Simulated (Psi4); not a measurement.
**B2PLYP/3-21G (density fitting, density fitting for correlation, sweep point 2) run of GaH3F− (SMILES [H][Ga-]([H])([H])[F])**

Aim: the vertical electron affinity of GaH3F− at B2PLYP/3-21G (density fitting, density fitting for correlation, sweep point 2), from 2 runs. 

Program for the calculation: Psi4 1.11.

4 further runs of the same task are left out: 4 for a known fault of the program.

**1. The structure to begin with**

The species is GaH3F− (5 atoms), meant as a singlet with charge -1. SMILES: `[H][Ga-]([H])([H])[F]`. The shape comes from GFN2-xTB, which is rough for such elements, and wasn't checked as a minimum.

Bond lengths: Ga1–F2 1.780 Å, Ga1–H3 1.555 Å, Ga1–H4 1.553 Å, Ga1–H5 1.555 Å. Angles: F2–Ga1–H3 106.3°, F2–Ga1–H4 106.5°, F2–Ga1–H5 106.5°, H3–Ga1–H4 112.2°, H3–Ga1–H5 112.4°, H4–Ga1–H5 112.4°.

**2. The energy at B2PLYP/3-21G (density fitting, density fitting for correlation, sweep point 2)**

Contents of calc.dat:

```
memory 1600 mb

molecule geom {
  -1 1
  Ga    -0.001630     0.000950    -0.092090
  F      0.012090    -0.018880     1.687450
  H      1.487040     0.011700    -0.540050
  H     -0.751680     1.294240    -0.514180
  H     -0.745820    -1.288010    -0.541120
  symmetry c1
}

set basis 3-21G
set puream true
set scf_type df
set dft_radial_points 99
set dft_spherical_points 590
set num_frozen_docc 10

energy('b2plyp')
print_variables()
```

Run with:

```console
$ psi4 calc.dat calc.out -n 1
```

calc.out:

```text
[...]
  Running in c1 symmetry.
[...]
  Nuclear repulsion =  120.580453360537604
[...]
  Multiplicity = 1
[...]
  Nalpha       = 22
  Nbeta        = 22
[...]
    Number of basis functions: 37
[...]
   @DF-RKS iter   1: -2015.42699659229174   -3.63191e+00   2.10018e-02 ADIIS/DIIS
[...]
   @DF-RKS iter   8: -2015.97058731012044   -1.94427e-09   7.91745e-08 DIIS
[...]
    Orbital Energies [Eh]
    ---------------------
    Doubly Occupied:
       1A   -372.492791     2A    -46.359487     3A    -40.852247
       4A    -40.852245     5A    -40.852034     6A    -24.882978
       7A     -5.541353     8A     -3.726214     9A     -3.726203
      10A     -3.725551    11A     -0.993986    12A     -0.609385
      13A     -0.609351    14A     -0.607326    15A     -0.602523
      16A     -0.602510    17A     -0.300801    18A     -0.191067
      19A     -0.191033    20A     -0.178643    21A     -0.105072
      22A     -0.104855
[...]
  @DF-RKS Final Energy: -2015.97058731012044
   => Energetics <=
    Nuclear Repulsion Energy =            120.5804533605376037
    One-Electron Energy =               -3067.6238504062812353
    Two-Electron Energy =                 972.4603139223472681
    DFT Exchange-Correlation Energy =     -41.3875041867242501
    Empirical Dispersion Energy =           0.0000000000000000
    VV10 Nonlocal Energy =                  0.0000000000000000
    Total Energy =                      -2015.9705873101204361
[...]
 Multipole Moments:
 ------------------------------------------------------------------------------------
     Multipole            Electronic (a.u.)      Nuclear  (a.u.)        Total (a.u.)
 ------------------------------------------------------------------------------------
 L = 1.  Multiply by 2.5417464519 to convert [e a0] to [Debye]
 Dipole X            :          0.0000355           -0.0050553           -0.0050198
 Dipole Y            :         -0.0128971            0.0142607            0.0013636
 Dipole Z            :          1.1436472           -1.2459248           -0.1022776
 Magnitude           :                                                    0.1024097
[...]
```

Run time: 10 s. Hardware: 1 thread of AMD EPYC, shared host; peak memory 0.47 GiB.

**3. Doublet [GaH3F]2− at the same level**

Contents of input.inp:

```
memory 1.6 GB

molecule system {
  -2 2
  Ga    -0.001630     0.000950    -0.092090
  F      0.012090    -0.018880     1.687450
  H      1.487040     0.011700    -0.540050
  H     -0.751680     1.294240    -0.514180
  H     -0.745820    -1.288010    -0.541120
  symmetry c1
}

set basis 3-21G
set reference uks
set puream true
set scf_type df
set dft_radial_points 99
set dft_spherical_points 590
set num_frozen_docc 10
set maxiter 150

energy_value, wavefunction = energy('b2plyp', return_wfn=True)
print_variables()
```

Run with:

```console
$ psi4 -i input.inp -o input.out -n 1
```

input.out:

```text
[...]
  Running in c1 symmetry.
[...]
  Nuclear repulsion =  120.580453360537604
[...]
  Multiplicity = 2
[...]
  Nalpha       = 23
  Nbeta        = 22
[...]
    Number of basis functions: 37
[...]
   @DF-UKS iter   1: -2014.76994656303714   -2.97486e+00   2.43497e-02 DIIS/ADIIS
[...]
   @DF-UKS iter   9: -2015.67011710126781   -1.45562e-08   5.13557e-07 DIIS
[...]
   @S^2 Observed:                7.514901451E-01
[...]
    Orbital Energies [Eh]
    ---------------------
    Alpha Occupied:
       1A   -372.288955     2A    -46.154781     3A    -40.647675
       4A    -40.647672     5A    -40.647331     6A    -24.676391
       7A     -5.336313     8A     -3.521686     9A     -3.521674
      10A     -3.519327    11A     -0.794287    12A     -0.404647
      13A     -0.404609    14A     -0.403174    15A     -0.397133
      16A     -0.397122    17A     -0.102196    18A      0.008542
      19A      0.008582    20A      0.019326    21A      0.091435
      22A      0.091624    23A      0.337670
    Alpha Virtual:
      24A      0.479074    25A      0.479218    26A      0.515593
[...]
  @DF-UKS Final Energy: -2015.67011710126781
   => Energetics <=
    Nuclear Repulsion Energy =            120.5804533605376037
    One-Electron Energy =               -3076.2700785719248415
    Two-Electron Energy =                 981.4836764167274623
    DFT Exchange-Correlation Energy =     -41.4641683066078670
    Empirical Dispersion Energy =           0.0000000000000000
    VV10 Nonlocal Energy =                  0.0000000000000000
    Total Energy =                      -2015.6701171012678060
[...]
 Multipole Moments:
 ------------------------------------------------------------------------------------
     Multipole            Electronic (a.u.)      Nuclear  (a.u.)        Total (a.u.)
 ------------------------------------------------------------------------------------
 L = 1.  Multiply by 2.5417464519 to convert [e a0] to [Debye]
 Dipole X            :          0.0109826           -0.0050553            0.0059273
 Dipole Y            :         -0.0292012            0.0142607           -0.0149405
 Dipole Z            :          2.6610738           -1.2459248            1.4151490
 Magnitude           :                                                    1.4152403
[...]
```

Run time: 20 s. Hardware: 1 thread of AMD EPYC, shared host; peak memory 0.47 GiB.

**4. Outcome**

Level: B2PLYP/3-21G (density fitting, density fitting for correlation, sweep point 2), 10 core orbitals frozen.

```
                                                                   quantity           value
                                               singlet GaH3F−: total energy  -2016.02718 Eh
                          singlet GaH3F−: HOMO energy (SCF part's orbitals)        -2.85 eV
                          singlet GaH3F−: LUMO energy (SCF part's orbitals)         7.20 eV
      singlet GaH3F−: HOMO–LUMO gap (to an unbound level, set by the basis)        10.06 eV
                                            doublet [GaH3F]2−: total energy  -2015.72841 Eh
doublet [GaH3F]2−: HOMO energy (SCF part's orbitals) (highest over α and β)         9.19 eV
 doublet [GaH3F]2−: LUMO energy (SCF part's orbitals) (lowest over α and β)        12.37 eV
                                                    doublet [GaH3F]2−: ⟨S²⟩           0.751
                        vertical electron affinity (to the doublet dianion)       -8.130 eV
```

What this shows: The dianion lies 8.13 eV (784 kJ/mol) above the anion: the electron isn't bound at this level, and such a value depends on the basis. Without diffuse functions anions come out too high. The HOMO (doublet [GaH3F]2−) lies at positive energy, 9.19 eV; only total energies tell whether the electron is bound.
